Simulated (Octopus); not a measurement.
# InNH4 (SMILES [NH2][InH2]): a chain of runs

Wanted: energy and gradient (PZ81 LDA), then energy and gradient (PZ81 LDA), then energy and gradient (PZ81 LDA), then energy and gradient (PZ81 LDA), then energy and forces (PZ81 LDA) of InNH4. The setting varied is the grid spacing. 

The calculation is run with Octopus 16.4.

3 further runs of the same task are left out: 3 set aside as unsound or not needed.

## 1. The system as given

InNH4 has 6 atoms, charge 0, and is taken as a singlet. SMILES: `[NH2][InH2]`. The coordinates come from a PBE0-D4/def2-TZVP relaxation.

Bond lengths: N1–In2 2.007 Å, N1–H3 1.006 Å, N1–H4 1.006 Å, In2–H5 1.712 Å, In2–H6 1.712 Å. Angles: N1–In2–H5 115.0°, N1–In2–H6 115.0°, In2–N1–H3 124.3°, In2–N1–H4 124.3°, H5–In2–H6 130.0°, H3–N1–H4 111.3°.

## 2. Energy and gradient at PZ81 LDA (scalar, in the pseudopotentials, hgh_lda potentials, box margin 4.5 angstrom, extra states 0, grid spacing 0.156 angstrom, mix field default) (run 4)

On the command line:

```sh
OMP_NUM_THREADS=1 octopus > gs.log
```

The log of the run:

```text
Version                : 16.4
************************** Calculation Mode **************************
Input: [CalculationMode = gs]
Input: [SpinComponents = unpolarized]
******************************* Space ********************************
Octopus will run in 3 dimension(s).
Octopus will treat the system as periodic in 0 dimension(s).
Input: [AllElectronType = no]
Input: [PseudopotentialSet = hgh_lda]
Reading Coordinates from Coordinates block
****************************** Species *******************************
  Species 'N'
    type             : pseudopotential
    file format      : HGH
    valence charge   : 5.0
    atomic number    :   7
    form on file     : kleinman-bylander
    lmax             : 1
    llocal           : -1
    projectors per l : 3
    total projectors : 6
    application form : kleinman-bylander
    orbitals         :  4
    bound orbitals   :  4
  Species 'In'
    type             : pseudopotential
    file format      : HGH
    valence charge   : 3.0
    atomic number    :  49
    form on file     : kleinman-bylander
    lmax             : 2
    llocal           : -1
    projectors per l : 3
    total projectors : 9
    application form : kleinman-bylander
    orbitals         :  4
    bound orbitals   :  4
  Species 'H'
    type             : pseudopotential
    file format      : HGH
    valence charge   : 1.0
    atomic number    :   1
    form on file     : kleinman-bylander
    lmax             :-1
    llocal           : -1
    projectors per l : 3
    total projectors : 0
    application form : local
    orbitals         :  1
    bound orbitals   :  1
***************************** Symmetries *****************************
Symmetry elements :
Symmetry group    : C1
Input: [CurvMethod = curv_affine]
Input: [DerivativesStencil = stencil_star]
Input: [SmearingFunction = semiconducting]
Input: [SymmetrizeDensity = no]
******************************* States *******************************
Total electronic charge  =       12.000
Number of states         =        6
States block-size        =        4
************************** Parallelization ***************************
Info: Octopus will run in *serial*
******************************** Grid ********************************
Simulation Box:
  Type = minimum
  Radius  [A] =   4.500
Main mesh:
  Spacing [A] = ( 0.156, 0.156, 0.156)    volume/point [A^3] =      0.00380
  # inner mesh =     211671
  # total mesh =     278809
  Grid Cutoff [eV] =  1545.159954    Grid Cutoff [Ry] =   113.567172
Input: [StatesPack = yes]
Input: [StatesOrthogonalization = cholesky_serial]
**************************** Theory Level ****************************
Input: [TheoryLevel = kohn_sham]
Exchange-correlation:
  Exchange
    Slater exchange (LDA)
  Correlation
    Perdew & Zunger (Modified) (LDA)
****************************** Hartree *******************************
Input: [DressedOrbitals = no]
The chosen Poisson solver is 'interpolating scaling functions'
Input: [FilterPotentials = filter_TS]
Info: Pseudopotential for N
  Radii for localized parts:
    local part     =  0.7 A
    non-local part =  0.8 A
    orbitals       =  4.2 A
Info: Pseudopotential for In
  Radii for localized parts:
    local part     =  1.3 A
    non-local part =  3.0 A
    orbitals       =  6.9 A
Info: Pseudopotential for H
  Radii for localized parts:
    local part     =  0.4 A
    non-local part =  0.0 A
    orbitals       =  4.6 A
Input: [RelativisticCorrection = non_relativistic]
Input: [DFTULevel = dft_u_none]
Input: [MagneticConstrain = 0]
****************** Approximate memory requirements *******************
Mesh
  global  :       2.1 MiB
  local   :       8.5 MiB
  total   :      10.6 MiB
States
  real    :      12.8 MiB (par_kpoints + par_states + par_domains)
  complex :      25.5 MiB (par_kpoints + par_states + par_domains)
Info: Generating external potential
      done.
Input: [InteractionTiming = timing_exact]
Info: Octopus initialization completed.
Info: Starting calculation mode.
Info: Allocating ground state wave-functions
      Block       1 contains       4 states:       1 -       4
      Block       2 contains       2 states:       5 -       6
Info: Ground-state allocation done.
**************************** Eigensolver *****************************
Input: [Eigensolver = cg]
Input: [Preconditioner = pre_filter]
Input: [PreconditionerFilterFactor = 0.5000]
Input: [SubspaceDiagonalization = standard]
Input: [MixField = potential] (what to mix during SCF cycles)
Input: [MixingScheme = broyden]
Info: Mixing uses    4 steps and restarts after   20 steps.
Input: [LCAOStart = lcao_states]
Input: [LCAOScaleFactor = 1.000]
Input: [LCAOMaximumOrbitalRadius = 10.58 A]
Info: Double-precision storage for     6 extra orbitals will be allocated.
Info: Unnormalized total charge =     11.996955
Info: Renormalized total charge =     12.000000
Info: Setting up Hamiltonian.
Info: Performing initial LCAO calculation with     12 orbitals.
Info: Getting Hamiltonian matrix elements.
Eigenvalues [eV]
 #st  Spin   Eigenvalue      Occupation
   1   --   -24.852193       2.000000
   2   --   -15.736557       2.000000
   3   --   -14.334899       2.000000
   4   --   -11.031881       2.000000
   5   --   -10.797467       2.000000
   6   --    -9.089033       2.000000
Info: Ground-state restart information will be written to 'restart/gs'.
Info: SCF using real wavefunctions.
Info: Starting SCF iteration.
*********************** SCF CYCLE ITER #    1 ************************
 etot  = -4.96745995E+02 abs_ev   =  6.41E+00 rel_ev   =  3.60E-02
 ediff =        1.83E+01 abs_dens =  3.86E+00 rel_dens =  3.21E-01
Converged eigenvectors: 0
#  State  Eigenvalue [eV]  Occupation    Error
      1      -25.628848    2.000000   ( 9.9E-02)
      2      -16.721091    2.000000   ( 1.1E-01)
      3      -14.795948    2.000000   ( 6.8E-02)
      4      -11.213046    2.000000   ( 5.3E-02)
      5      -11.158696    2.000000   ( 4.5E-02)
      6       -9.531038    2.000000   ( 5.3E-02)
                                                                     ^
*********************** SCF CYCLE ITER #    2 ************************
 etot  = -4.28308466E+02 abs_ev   =  3.27E+01 rel_ev   =  2.25E-01
 ediff =        2.52E+00 abs_dens =  1.16E+00 rel_dens =  9.66E-02
Converged eigenvectors: 0
#  State  Eigenvalue [eV]  Occupation    Error
      1      -21.587565    2.000000   ( 2.3E-02)
      2      -13.131007    2.000000   ( 2.4E-02)
      3      -12.319016    2.000000   ( 4.4E-02)
      4       -9.623397    2.000000   ( 2.9E-02)
      5       -8.853163    2.000000   ( 1.1E-02)
      6       -7.187984    2.000000   ( 3.4E-02)
                                                                     ^
[eigenvalue tables of the cycles between left out]
*********************** SCF CYCLE ITER #    3 ************************
 etot  = -3.80373023E+02 abs_ev   =  1.81E+01 rel_ev   =  1.42E-01
 ediff =        1.76E+00 abs_dens =  9.09E-01 rel_dens =  7.57E-02
*********************** SCF CYCLE ITER #    4 ************************
 etot  = -4.06926235E+02 abs_ev   =  8.72E+00 rel_ev   =  6.41E-02
 ediff =        9.76E-01 abs_dens =  5.42E-01 rel_dens =  4.52E-02
*********************** SCF CYCLE ITER #    5 ************************
 etot  = -3.92197161E+02 abs_ev   =  9.18E+00 rel_ev   =  7.24E-02
 ediff =        5.41E-01 abs_dens =  2.55E-01 rel_dens =  2.12E-02
*********************** SCF CYCLE ITER #    6 ************************
 etot  = -3.90437972E+02 abs_ev   =  5.06E-01 rel_ev   =  3.97E-03
 ediff =        6.46E-02 abs_dens =  7.05E-02 rel_dens =  5.88E-03
*********************** SCF CYCLE ITER #    7 ************************
 etot  = -3.89048788E+02 abs_ev   =  1.58E-01 rel_ev   =  1.25E-03
 ediff =        5.11E-02 abs_dens =  3.98E-02 rel_dens =  3.32E-03
*********************** SCF CYCLE ITER #    8 ************************
 etot  = -3.88425404E+02 abs_ev   =  4.65E-01 rel_ev   =  3.67E-03
 ediff =        2.29E-02 abs_dens =  1.43E-02 rel_dens =  1.19E-03
*********************** SCF CYCLE ITER #    9 ************************
 etot  = -3.88697195E+02 abs_ev   =  1.35E-01 rel_ev   =  1.07E-03
 ediff =        9.99E-03 abs_dens =  4.50E-03 rel_dens =  3.75E-04
*********************** SCF CYCLE ITER #   10 ************************
 etot  = -3.89163277E+02 abs_ev   =  2.39E-01 rel_ev   =  1.88E-03
 ediff =        1.71E-02 abs_dens =  7.85E-03 rel_dens =  6.55E-04
*********************** SCF CYCLE ITER #   11 ************************
 etot  = -3.89235066E+02 abs_ev   =  1.89E-02 rel_ev   =  1.49E-04
 ediff =        2.64E-03 abs_dens =  3.52E-03 rel_dens =  2.93E-04
*********************** SCF CYCLE ITER #   12 ************************
 etot  = -3.89111481E+02 abs_ev   =  3.87E-02 rel_ev   =  3.05E-04
 ediff =        4.54E-03 abs_dens =  2.56E-03 rel_dens =  2.13E-04
*********************** SCF CYCLE ITER #   13 ************************
 etot  = -3.89109125E+02 abs_ev   =  9.86E-03 rel_ev   =  7.76E-05
 ediff =        8.66E-05 abs_dens =  6.59E-04 rel_dens =  5.49E-05
*********************** SCF CYCLE ITER #   14 ************************
 etot  = -3.89142483E+02 abs_ev   =  7.45E-03 rel_ev   =  5.86E-05
 ediff =        1.23E-03 abs_dens =  8.06E-04 rel_dens =  6.72E-05
*********************** SCF CYCLE ITER #   15 ************************
 etot  = -3.89140113E+02 abs_ev   =  2.25E-03 rel_ev   =  1.77E-05
 ediff =        8.71E-05 abs_dens =  9.04E-05 rel_dens =  7.53E-06
*********************** SCF CYCLE ITER #   16 ************************
 etot  = -3.89134713E+02 abs_ev   =  1.71E-03 rel_ev   =  1.35E-05
 ediff =        1.98E-04 abs_dens =  1.09E-04 rel_dens =  9.09E-06
*********************** SCF CYCLE ITER #   17 ************************
 etot  = -3.89134958E+02 abs_ev   =  3.01E-04 rel_ev   =  2.37E-06
 ediff =        9.02E-06 abs_dens =  9.02E-06 rel_dens =  7.52E-07
*********************** SCF CYCLE ITER #   18 ************************
 etot  = -3.89135933E+02 abs_ev   =  4.53E-04 rel_ev   =  3.56E-06
 ediff =        3.58E-05 abs_dens =  1.58E-05 rel_dens =  1.32E-06
*********************** SCF CYCLE ITER #   19 ************************
 etot  = -3.89135386E+02 abs_ev   =  1.79E-04 rel_ev   =  1.41E-06
 ediff =        2.01E-05 abs_dens =  1.10E-05 rel_dens =  9.16E-07
Converged eigenvectors: 0
#  State  Eigenvalue [eV]  Occupation    Error
      1      -19.855123    2.000000   ( 3.9E-07)
      2      -11.426125    2.000000   ( 1.1E-06)
      3      -10.952533    2.000000   ( 4.6E-07)
      4       -8.123120    2.000000   ( 4.9E-07)
      5       -7.299657    2.000000   ( 2.6E-07)
      6       -5.873993    2.000000   ( 3.6E-07)
                                                                     ^
*********************** SCF CYCLE ITER #   20 ************************
 etot  = -3.89135452E+02 abs_ev   =  1.46E-05 rel_ev   =  1.15E-07
 ediff =        2.44E-06 abs_dens =  2.26E-06 rel_dens =  1.88E-07
Converged eigenvectors: 0
#  State  Eigenvalue [eV]  Occupation    Error
      1      -19.855128    2.000000   ( 2.9E-07)
      2      -11.426129    2.000000   ( 5.1E-07)
      3      -10.952532    2.000000   ( 1.8E-07)
      4       -8.123120    2.000000   ( 3.5E-07)
      5       -7.299652    2.000000   ( 2.1E-07)
      6       -5.873999    2.000000   ( 8.9E-08)
                                                                     ^
Info: SCF converged in   20 iterations
** Warning:
**   Some of the states are not fully converged!
Info: Number of matrix-vector products:       1645
Octopus emitted 1 warning.
```

Wall time 25 s (1 thread of Arm Neoverse V1, shared host); peak memory 0.18 GiB.

[end of part 1 of 4]
